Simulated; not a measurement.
# ZrB: the effect of functional

Crystal: ZrB.

```
Zr B
1.0
     0.00000    2.27754    2.27754
     2.27754    0.00000    2.27754
     2.27754    2.27754    0.00000
Zr B
1 1
Direct
  0.00000 0.00000 0.00000
  0.50000 0.50000 0.50000
```

The cell isn't the ideal one: volume scaled by 0.94.

Alike in all runs:

* Program: an electronic-structure code
* Task: single point
* Potentials or basis: built-in PAW
* k mesh: 10 × 10 × 10
* Occupations: fermi-dirac, width 0.05 eV
* Spin: no spin polarisation

```tsv
functional	cutoff	pressure (GPa)
LDA	420 eV (not typed: the program's choice for these potentials)	43.4
PBE	420 eV (not typed: the program's choice for these potentials)	?
PBEsol	420 eV (not typed: the program's choice for these potentials)	47.9
r2SCAN	500 eV (not typed: the program's choice for these potentials)	56.3
```

Task: What does the run with functional PBE give?

Result: Pressure 54.0 GPa.

Caveats: the PAW data sets come from PBE, with cores solved anew for the run's functional, which leaves a small shift of forces and pressure (some runs).

Wall-clock times with 2 atoms in the input: PBE single point, 0.65 s; LDA single point, 0.66 s; PBEsol single point, 0.7 s; r2SCAN single point, 1.3 s. They ran on 2 threads of Arm Neoverse V1. This isn't a like-for-like benchmark. The hosts were shared, so the times are rough. The program was a development build.
